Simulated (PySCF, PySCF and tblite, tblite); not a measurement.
**C5H10N2: a path driven as rotation about a bond, and NMR exchange**

Aim: the barrier and rate of rotation about a bond in C5H10N2 (`C/N=C\C=C\NC`), and what it does to NMR lines.

Computed with tblite 0.8.0 (tight binding) and PySCF 2.14.0 (DFT, with response routines of our own); each step states its level. Atoms count from 0 throughout.

## 1. The molecule as given

17 atoms, charge 0, multiplicity 1; geometry from: force field or distance geometry start.

Bonds of the start (Å): C0–H7 1.09, C0–H8 1.10, C0–H9 1.08, C0–N1 1.45, C2–C3 1.50, C2–H10 1.11, C3–C4 1.34, C3–H11 1.07, C4–H12 1.09, C4–N5 1.38, C6–H14 1.09, C6–H15 1.09, C6–H16 1.10, N1–C2 1.27, N5–C6 1.44, N5–H13 1.02.

## 2. GFN2-xTB relaxation, start minimum

Job settings and geometry (Å):

```
{"job": {"xc": "GFN2-xTB", "basis": "xTB", "kind": "relax"}, "charge": 0, "multiplicity": 1}
C      3.307300     0.422500     0.074900
N      2.713900    -0.857000     0.416700
C      1.448300    -0.987700     0.430600
C      0.405900     0.037400     0.100100
C     -0.885600    -0.316100     0.173700
N     -1.960500     0.504500    -0.096300
C     -3.307100     0.039800    -0.313900
H      3.045700     0.723300    -0.942500
H      2.999300     1.205600     0.778800
H      4.385300     0.348300     0.130400
H      1.041900    -1.980700     0.698800
H      0.715500     1.025200    -0.158600
H     -1.187300    -1.322500     0.457800
H     -1.724200     1.395900    -0.531800
H     -3.387800    -0.471500    -1.269600
H     -3.999300     0.887700    -0.306300
H     -3.618000    -0.642600     0.490300
```

Command:

```sh
$ OMP_NUM_THREADS=1 python ens_run.py task.json out
```

The driver reads the study from task.json and runs its stages one after another.

Log:

```text
step      E/eV     max force
  0    -587.63686    2.022
  1    -587.70569    0.568
  2    -587.72185    0.481
  3    -587.73617    0.283
  4    -587.74062    0.190
  5    -587.74433    0.189
  6    -587.74694    0.155
  7    -587.74887    0.144
  8    -587.75026    0.095
  9    -587.75139    0.112
 10    -587.75214    0.081
 11    -587.75265    0.055
 12    -587.75298    0.047
 13    -587.75324    0.040
 14    -587.75346    0.041
 15    -587.75365    0.035
 16    -587.75378    0.029
 17    -587.75389    0.028
 18    -587.75401    0.028
 19    -587.75414    0.032
 20    -587.75430    0.034
 21    -587.75446    0.032
 22    -587.75463    0.035
 23    -587.75485    0.039
 24    -587.75514    0.041
 25    -587.75548    0.044
 26    -587.75581    0.053
 27    -587.75616    0.052
 28    -587.75653    0.058
 29    -587.75695    0.053
 30    -587.75737    0.047
 31    -587.75777    0.042
 32    -587.75813    0.051
 33    -587.75844    0.052
 34    -587.75873    0.044
 35    -587.75902    0.042
 36    -587.75927    0.042
 37    -587.75945    0.037
 38    -587.75961    0.029
 39    -587.75977    0.027
 40    -587.75993    0.037
 41    -587.76006    0.042
 42    -587.76019    0.038
 43    -587.76031    0.030
 44    -587.76051    0.027
 45    -587.76060    0.027
 46    -587.76073    0.030
 47    -587.76087    0.033
 48    -587.76107    0.044
 49    -587.76125    0.034
 50    -587.76136    0.019
 51    -587.76141    0.017
 52    -587.76144    0.015
 53    -587.76148    0.016
 54    -587.76151    0.010
 55    -587.76153    0.008
 56    -587.76154    0.009
 57    -587.76155    0.011
 58    -587.76157    0.012
 59    -587.76159    0.013
 60    -587.76160    0.011
 61    -587.76162    0.012
 62    -587.76165    0.015
 63    -587.76169    0.015
 64    -587.76173    0.013
 65    -587.76175    0.013
 66    -587.76178    0.012
 67    -587.76181    0.014
 68    -587.76184    0.011
 69    -587.76185    0.008
 70    -587.76186    0.008
 71    -587.76187    0.009
 72    -587.76189    0.011
 73    -587.76191    0.009
 74    -587.76191    0.006
 75    -587.76192    0.004
 76    -587.76192    0.003
 77    -587.76192    0.004
 78    -587.76193    0.006
 79    -587.76193    0.005
 80    -587.76193    0.005
 81    -587.76194    0.005
 82    -587.76194    0.006
 83    -587.76195    0.008
 84    -587.76195    0.008
 85    -587.76196    0.007
 86    -587.76197    0.006
 87    -587.76197    0.006
 88    -587.76198    0.006
 89    -587.76198    0.007
 90    -587.76199    0.008
 91    -587.76200    0.006
 92    -587.76200    0.005
 93    -587.76200    0.004
 94    -587.76201    0.004
 95    -587.76201    0.004
 96    -587.76201    0.003
 97    -587.76201    0.004
 98    -587.76202    0.005
 99    -587.76202    0.007
100    -587.76203    0.008
101    -587.76203    0.006
102    -587.76204    0.004
103    -587.76204    0.003
104    -587.76204    0.003
105    -587.76204    0.003
```

Gain 0.125 eV; displacement 0.14 Å root mean square.

## 3. Relaxed scan, rotation

Job settings and geometry (Å):

```
{"job": {"xc": "GFN2-xTB", "basis": "xTB", "coordinate": [["t", [3, 4, 5, 6], 0.25], ["t", [3, 4, 5, 13], 0.25], ["t", [12, 4, 5, 6], 0.25], ["t", [12, 4, 5, 13], 0.25]], "kind": "drive"}, "charge": 0, "multiplicity": 1}
C      3.295120     0.423790     0.064521
N      2.683693    -0.808536     0.484711
C      1.420845    -0.946832     0.485443
C      0.395285    -0.014772     0.103133
C     -0.911372    -0.335839     0.161410
N     -1.938705     0.505765    -0.117014
C     -3.286114     0.049649    -0.329465
H      3.046918     0.671882    -0.972631
H      2.993619     1.265245     0.696694
H      4.375147     0.297822     0.143999
H      1.070118    -1.919537     0.822735
H      0.689714     0.968226    -0.236988
H     -1.213776    -1.318472     0.500809
H     -1.694806     1.385726    -0.547212
H     -3.475241    -0.220997    -1.375625
H     -3.986980     0.834531    -0.043078
H     -3.470463    -0.825622     0.291623
```

Log:

```text
point  coordinate     E/eV
  0     11.000     -587.72498
  1     25.600     -587.63626
  2     40.600     -587.51191
  3     55.700     -587.38673
  4     71.000     -587.28584
  5     86.400     -587.23546
  6    101.800     -587.22883
  7    117.400     -587.29032
  8    132.800     -587.41507
  9    147.700     -587.54155
 10    162.300     -587.63518
 11    176.800     -587.67872
```

The highest point is number 6, 11.4 kcal/mol above the first.

## 4. Nudged elastic band, leg 1

The job, as its differences from that of step 3:

```diff
@@ -1,2 +1,2 @@
-{"job": {"xc": "GFN2-xTB", "basis": "xTB", "coordinate": [["t", [3, 4, 5, 6], 0.25], ["t", [3, 4, 5, 13], 0.25], ["t", [12, 4, 5, 6], 0.25], ["t", [12, 4, 5, 13], 0.25]], "kind": "drive"}, "charge": 0, "multiplicity": 1}
+{"job": {"xc": "GFN2-xTB", "basis": "xTB", "kind": "neb"}, "charge": 0, "multiplicity": 1}
 C      3.295120     0.423790     0.064521
```

Log:

```text
image   E - E0 / eV
  0       0.0000
  1       0.0705
  2       0.4024
  3       0.5293
  4       0.2482
  5       0.0845
  6       0.0412
```

The highest point is number 3, 12.2 kcal/mol above the first.

## 5. Saddle search, leg 1

Job settings and geometry (Å):

```
{"job": {"xc": "GFN2-xTB", "basis": "xTB", "kind": "saddle"}, "charge": 0, "multiplicity": 1}
C      3.143795     0.510291     0.474094
N      2.597252    -0.817658     0.427340
C      1.379632    -1.037882     0.171779
C      0.304832    -0.096677    -0.098976
C     -0.868185    -0.494560    -0.591914
N     -1.926113     0.404697    -0.862026
C     -2.983611     0.366052     0.139162
H      2.898051     1.098600    -0.414645
H      2.783847     1.052003     1.352806
H      4.227321     0.413783     0.547810
H      1.098946    -2.088313     0.142556
H      0.475552     0.953501     0.086677
H     -1.029856    -1.552496    -0.811963
H     -2.333626     0.182155    -1.768048
H     -3.459672    -0.622064     0.225267
H     -3.743582     1.098167    -0.128753
H     -2.564585     0.630401     1.108834
```

Log:

```text
step      E/eV     max force
  0    -587.23278   0.0520
  1    -587.22908   0.0801
  2    -587.22544   0.2227
  3    -587.22845   0.0507
  4    -587.22785   0.0678
  5    -587.22824   0.0649
  6    -587.22927   0.0887
  7    -587.22991   0.0279
  8    -587.22808   0.2739
  9    -587.23021   0.0460
 10    -587.23074   0.0505
 11    -587.23131   0.0317
 12    -587.23180   0.0771
 13    -587.23162   0.0143
 14    -587.23198   0.0251
 15    -587.23235   0.0307
 16    -587.23274   0.0196
 17    -587.23317   0.0472
 18    -587.23296   0.0086
 19    -587.23323   0.0154
 20    -587.23349   0.0189
 21    -587.23376   0.0118
 22    -587.23406   0.0296
 23    -587.23390   0.0055
 24    -587.23408   0.0099
 25    -587.23426   0.0116
 26    -587.23443   0.0075
 27    -587.23464   0.0182
 28    -587.23483   0.0234
 29    -587.23500   0.0243
 30    -587.23515   0.0244
 31    -587.23530   0.0143
 32    -587.23538   0.0380
 33    -587.23537   0.0055
 34    -587.23543   0.0122
 35    -587.23548   0.0146
 36    -587.23552   0.0087
 37    -587.23553   0.0073
 38    -587.23554   0.0032
lowest wavenumbers (cm-1): -171.6 61.5 69.9 131.1 146.8 215.0
```

Point group C1; 1 imaginary mode, 172i cm⁻¹, carried by C6, H12, C4, N5. Steps downhill from it reached both ends.

## 6. Saddle search, other pyramid

Job settings and geometry (Å):

```
{"job": {"xc": "GFN2-xTB", "basis": "xTB", "kind": "saddle"}, "charge": 0, "multiplicity": 1}
C      3.165004     0.517683     0.571725
N      2.580004    -0.783416     0.505433
C      1.383357    -1.009464     0.169070
C      0.322874    -0.095079    -0.219250
C     -0.894228    -0.524104    -0.546066
N     -1.929535     0.375187    -0.905087
C     -1.645545     1.070014    -2.152191
H      2.513947     1.353057     0.294918
H      3.521207     0.664159     1.593377
H      4.041156     0.514759    -0.079656
H      1.101887    -2.060632     0.172474
H      0.520604     0.965673    -0.251068
H     -1.130547    -1.591689    -0.514788
H     -2.049631     1.063365    -0.163993
H     -0.699672     1.631891    -2.136472
H     -2.461429     1.758866    -2.362937
H     -1.593277     0.332319    -2.952657
```

Log:

```text
step      E/eV     max force
  0    -587.15611   0.4323
  1    -587.17436   0.2057
  2    -587.18060   0.1432
  3    -587.18230   0.1205
  4    -587.18337   0.0535
  5    -587.18371   0.0557
  6    -587.18439   0.0272
  7    -587.18444   0.0062
  8    -587.18445   0.0044
  9    -587.18445   0.0000
lowest wavenumbers (cm-1): -288.3 56.9 65.7 126.1 147.7 211.6
```

Point group C1; 1 imaginary mode, 288i cm⁻¹, carried by H12, H13, H11, C4. Steps downhill from it reached both ends.

## 7. Shieldings, start: revPBE/pcSseg-1 in chloroform

Job settings and geometry (Å):

```
{"job": {"kind": "nmr", "xc": "revPBE", "basis": "pcSseg-1", "solvent": "chloroform", "pop": false}, "charge": 0, "multiplicity": 1}
C      3.295120     0.423790     0.064521
N      2.683693    -0.808536     0.484711
C      1.420845    -0.946832     0.485443
C      0.395285    -0.014772     0.103133
C     -0.911372    -0.335839     0.161410
N     -1.938705     0.505765    -0.117014
C     -3.286114     0.049649    -0.329465
H      3.046918     0.671882    -0.972631
H      2.993619     1.265245     0.696694
H      4.375147     0.297822     0.143999
H      1.070118    -1.919537     0.822735
H      0.689714     0.968226    -0.236988
H     -1.213776    -1.318472     0.500809
H     -1.694806     1.385726    -0.547212
H     -3.475241    -0.220997    -1.375625
H     -3.986980     0.834531    -0.043078
H     -3.470463    -0.825622     0.291623
```

Log:

```text
coarse grid: 13760 points
cycle   1  E = -305.7696367907  dE =  6.932e-01  |g| = 5.648e-01  |ddm| = 3.683e+00
cycle   2  E = -305.5928716288  dE =  1.768e-01  |g| = 9.804e-01  |ddm| = 2.231e+00
cycle   3  E = -305.8271343634  dE = -2.343e-01  |g| = 3.531e-01  |ddm| = 1.724e+00
cycle   4  E = -305.8589456905  dE = -3.181e-02  |g| = 5.026e-02  |ddm| = 3.797e-01
cycle   5  E = -305.8593615406  dE = -4.159e-04  |g| = 2.784e-02  |ddm| = 7.297e-02
cycle   6  E = -305.8595261754  dE = -1.646e-04  |g| = 7.409e-03  |ddm| = 2.600e-02
cycle   7  E = -305.8595373541  dE = -1.118e-05  |g| = 3.070e-03  |ddm| = 7.360e-03
cycle   8  E = -305.8595396411  dE = -2.287e-06  |g| = 5.937e-04  |ddm| = 2.835e-03
final grid: 131744 points
cycle   9  E = -305.8995743297  dE = -6.779e-05  |g| = 1.318e-02  |ddm| = 6.657e-02
cycle  10  E = -305.8995421295  dE =  3.220e-05  |g| = 1.726e-02  |ddm| = 2.884e-02
cycle  11  E = -305.8996197035  dE = -7.757e-05  |g| = 1.297e-03  |ddm| = 1.585e-02
cycle  12  E = -305.8996200303  dE = -3.268e-07  |g| = 5.697e-04  |ddm| = 1.860e-03
cycle  13  E = -305.8996200921  dE = -6.184e-08  |g| = 2.697e-04  |ddm| = 7.721e-04
cycle  14  E = -305.8996201106  dE = -1.847e-08  |g| = 5.324e-05  |ddm| = 2.852e-04
cycle  15  E = -305.8996201110  dE = -4.180e-10  |g| = 3.316e-05  |ddm| = 7.732e-05
cycle  16  E = -305.8996201112  dE = -2.303e-10  |g| = 6.117e-06  |ddm| = 3.092e-05
converged SCF energy = -305.8996201112

GIAO shielding tensors (ppm)
atom      isotropic    diamagn.    paramagn.     s11        s22        s33       span
  0 C      143.233     248.827    -105.594    125.648    127.927    176.125     50.478
  1 N      -40.010     328.477    -368.487   -322.744    -63.442    266.155    588.899
  2 C       22.726     251.369    -228.644    -79.524     42.947    104.755    184.279
  3 C       89.327     258.070    -168.744     20.709     85.122    162.149    141.440
  4 C       32.463     255.468    -223.005    -50.835     31.722    116.501    167.336
  5 N      157.326     325.421    -168.095     93.757    174.191    204.030    110.273
  6 C      145.228     241.304     -96.076    124.188    128.140    183.355     59.167
  7 H       28.633      31.513      -2.880     25.377     27.731     32.790      7.413
  8 H       28.634      31.249      -2.615     25.398     27.660     32.844      7.446
  9 H       27.856      28.089      -0.233     24.124     27.707     31.737      7.613
 10 H       24.202      31.855      -7.653     21.491     23.690     27.424      5.933
 11 H       26.436      36.691     -10.255     23.799     24.123     31.387      7.587
 12 H       25.481      34.446      -8.966     23.363     24.419     28.660      5.298
 13 H       27.903      35.897      -7.994     20.617     29.704     33.389     12.773
 14 H       28.441      27.039       1.402     23.883     26.607     34.832     10.949
 15 H       28.545      25.918       2.627     24.349     26.747     34.538     10.190
 16 H       28.775      27.759       1.017     25.582     27.405     33.339      7.757
```

It took 16 s on 1 thread of Arm Neoverse V1, shared host; peak memory 0.67 GiB.

Key values: HOMO -4.67 eV, LUMO -1.19 eV; dipole 6.88 D.

## 8. Shieldings, saddle of leg 1: revPBE/pcSseg-1 in chloroform

Job settings and geometry (Å):

```
{"job": {"kind": "nmr", "xc": "revPBE", "basis": "pcSseg-1", "solvent": "chloroform", "pop": false}, "charge": 0, "multiplicity": 1}
C      3.165004     0.517683     0.571725
N      2.580004    -0.783416     0.505433
C      1.383357    -1.009464     0.169070
C      0.322874    -0.095079    -0.219250
C     -0.894228    -0.524104    -0.546066
N     -1.929535     0.375187    -0.905087
C     -3.015783     0.377219     0.063811
H      2.513947     1.353057     0.294918
H      3.521207     0.664159     1.593377
H      4.041156     0.514759    -0.079656
H      1.101887    -2.060632     0.172474
H      0.520604     0.965673    -0.251068
H     -1.130547    -1.591689    -0.514788
H     -2.301094     0.114072    -1.816677
H     -3.467443    -0.613942     0.219475
H     -3.786575     1.066589    -0.275666
H     -2.624834     0.729926     1.017975
```

Log:

```text
coarse grid: 13760 points
cycle   1  E = -305.7588777609  dE =  6.448e-01  |g| = 5.392e-01  |ddm| = 3.676e+00
cycle   2  E = -305.6656617159  dE =  9.322e-02  |g| = 8.209e-01  |ddm| = 1.707e+00
cycle   3  E = -305.8210614769  dE = -1.554e-01  |g| = 2.587e-01  |ddm| = 1.127e+00
cycle   4  E = -305.8365215299  dE = -1.546e-02  |g| = 6.550e-02  |ddm| = 2.689e-01
cycle   5  E = -305.8374855149  dE = -9.640e-04  |g| = 1.825e-02  |ddm| = 7.988e-02
cycle   6  E = -305.8375503060  dE = -6.479e-05  |g| = 5.435e-03  |ddm| = 2.157e-02
cycle   7  E = -305.8375561904  dE = -5.884e-06  |g| = 1.363e-03  |ddm| = 5.494e-03
final grid: 131744 points
cycle   8  E = -305.8776709005  dE = -5.355e-05  |g| = 1.287e-02  |ddm| = 4.965e-02
cycle   9  E = -305.8776327959  dE =  3.810e-05  |g| = 1.776e-02  |ddm| = 2.815e-02
cycle  10  E = -305.8777125739  dE = -7.978e-05  |g| = 2.598e-03  |ddm| = 1.658e-02
cycle  11  E = -305.8777142331  dE = -1.659e-06  |g| = 7.153e-04  |ddm| = 2.635e-03
cycle  12  E = -305.8777143473  dE = -1.143e-07  |g| = 2.288e-04  |ddm| = 9.115e-04
cycle  13  E = -305.8777143575  dE = -1.016e-08  |g| = 7.886e-05  |ddm| = 2.506e-04
cycle  14  E = -305.8777143588  dE = -1.312e-09  |g| = 2.865e-05  |ddm| = 8.349e-05
cycle  15  E = -305.8777143590  dE = -1.993e-10  |g| = 6.951e-06  |ddm| = 2.970e-05
converged SCF energy = -305.8777143590

GIAO shielding tensors (ppm)
atom      isotropic    diamagn.    paramagn.     s11        s22        s33       span
  0 C      138.957     248.686    -109.729    113.687    133.422    169.763     56.076
  1 N     -100.330     327.483    -427.813   -455.295   -119.597    273.901    729.196
  2 C       22.206     252.212    -230.006    -72.219     30.686    108.152    180.371
  3 C       61.675     256.654    -194.979    -42.652     68.105    159.572    202.224
  4 C       20.244     255.702    -235.458    -73.997     23.375    111.355    185.352
  5 N      195.067     319.780    -124.713    152.818    187.198    245.186     92.368
  6 C      141.419     243.854    -102.435    116.863    127.540    179.856     62.993
  7 H       27.736      32.004      -4.268     23.661     28.439     31.108      7.447
  8 H       27.917      28.604      -0.687     25.307     26.600     31.845      6.538
  9 H       27.889      27.877       0.012     25.151     26.666     31.851      6.700
 10 H       23.593      31.558      -7.965     20.747     22.865     27.166      6.419
 11 H       24.771      34.511      -9.740     21.021     22.637     30.655      9.633
 12 H       24.732      33.912      -9.179     22.433     24.225     27.539      5.105
 13 H       30.193      31.518      -1.324     22.107     29.242     39.231     17.124
 14 H       28.930      28.058       0.873     25.003     27.026     34.762      9.759
 15 H       28.607      27.096       1.511     24.999     26.575     34.248      9.249
 16 H       29.487      30.130      -0.643     25.469     28.283     34.710      9.241
```

Run time: 15 s. Hardware: 1 thread of Arm Neoverse V1, shared host; peak memory 0.74 GiB.

This run: HOMO -5.21 eV, LUMO -1.89 eV; dipole 2.98 D.

## 9. Shieldings, end: revPBE/pcSseg-1 in chloroform

Job settings and geometry (Å):

```
{"job": {"kind": "nmr", "xc": "revPBE", "basis": "pcSseg-1", "solvent": "chloroform", "pop": false}, "charge": 0, "multiplicity": 1}
C      2.757300     0.529051     0.885881
N      2.602570    -0.649255     0.075248
C      1.466257    -0.985509    -0.382127
C      0.187809    -0.346106    -0.217094
C     -0.926891    -0.859762    -0.771178
N     -2.175028    -0.318169    -0.740375
C     -2.497369     0.824223     0.076380
H      2.421310     1.434216     0.369201
H      2.202929     0.448842     1.826561
H      3.818024     0.631686     1.116029
H      1.467688    -1.892993    -0.981846
H      0.145910     0.557838     0.369591
H     -0.859938    -1.773744    -1.348300
H     -2.941315    -0.928013    -0.973132
H     -2.388510     0.613870     1.146849
H     -3.523767     1.125645    -0.120594
H     -1.836378     1.652398    -0.181855
```

Log:

```text
coarse grid: 13760 points
cycle   1  E = -305.7709909549  dE =  6.894e-01  |g| = 5.629e-01  |ddm| = 3.688e+00
cycle   2  E = -305.6030592590  dE =  1.679e-01  |g| = 9.660e-01  |ddm| = 2.176e+00
cycle   3  E = -305.8317914197  dE = -2.287e-01  |g| = 3.314e-01  |ddm| = 1.647e+00
cycle   4  E = -305.8593016419  dE = -2.751e-02  |g| = 5.351e-02  |ddm| = 3.553e-01
cycle   5  E = -305.8598174182  dE = -5.158e-04  |g| = 2.567e-02  |ddm| = 7.579e-02
cycle   6  E = -305.8599527745  dE = -1.354e-04  |g| = 8.873e-03  |ddm| = 2.707e-02
cycle   7  E = -305.8599687492  dE = -1.597e-05  |g| = 3.758e-03  |ddm| = 8.909e-03
cycle   8  E = -305.8599721341  dE = -3.385e-06  |g| = 5.385e-04  |ddm| = 3.241e-03
final grid: 131744 points
cycle   9  E = -305.9007964299  dE = -6.662e-05  |g| = 1.319e-02  |ddm| = 5.817e-02
cycle  10  E = -305.9007597723  dE =  3.666e-05  |g| = 1.783e-02  |ddm| = 2.993e-02
cycle  11  E = -305.9008409901  dE = -8.122e-05  |g| = 1.972e-03  |ddm| = 1.721e-02
cycle  12  E = -305.9008418226  dE = -8.325e-07  |g| = 6.922e-04  |ddm| = 2.128e-03
cycle  13  E = -305.9008419192  dE = -9.661e-08  |g| = 2.490e-04  |ddm| = 9.563e-04
cycle  14  E = -305.9008419325  dE = -1.331e-08  |g| = 8.414e-05  |ddm| = 3.307e-04
cycle  15  E = -305.9008419338  dE = -1.303e-09  |g| = 4.315e-05  |ddm| = 1.079e-04
cycle  16  E = -305.9008419343  dE = -4.566e-10  |g| = 4.486e-06  |ddm| = 3.686e-05
converged SCF energy = -305.9008419343

GIAO shielding tensors (ppm)
atom      isotropic    diamagn.    paramagn.     s11        s22        s33       span
  0 C      142.964     249.319    -106.355    125.442    127.893    175.558     50.115
  1 N      -45.389     328.766    -374.155   -332.589    -68.645    265.067    597.656
  2 C       21.867     249.595    -227.729    -79.975     41.680    103.895    183.870
  3 C       91.064     259.571    -168.506     24.949     72.097    176.147    151.198
  4 C       34.957     253.017    -218.060    -53.241     29.207    128.904    182.145
  5 N      159.350     323.361    -164.010    101.824    183.458    192.769     90.945
  6 C      150.548     246.726     -96.178    124.383    147.341    179.922     55.539
  7 H       28.543      31.882      -3.339     25.238     27.828     32.562      7.324
  8 H       28.573      31.785      -3.212     25.392     27.627     32.700      7.307
  9 H       27.775      28.497      -0.722     24.020     27.624     31.680      7.660
 10 H       24.124      30.837      -6.713     21.326     23.728     27.318      5.992
 11 H       26.610      37.338     -10.729     23.557     23.804     32.468      8.911
 12 H       25.207      32.293      -7.085     23.175     24.682     27.765      4.591
 13 H       27.610      30.420      -2.810     19.880     27.820     35.129     15.249
 14 H       28.950      30.440      -1.490     25.401     26.509     34.940      9.539
 15 H       28.684      27.071       1.613     24.560     27.217     34.274      9.714
 16 H       28.823      31.038      -2.215     25.577     27.011     33.880      8.303
```

Wall time 16 s (1 thread of Arm Neoverse V1, shared host); peak memory 0.72 GiB.

In short: HOMO -4.79 eV, LUMO -1.18 eV; dipole 6.73 D.

[end of part 1 of 2]
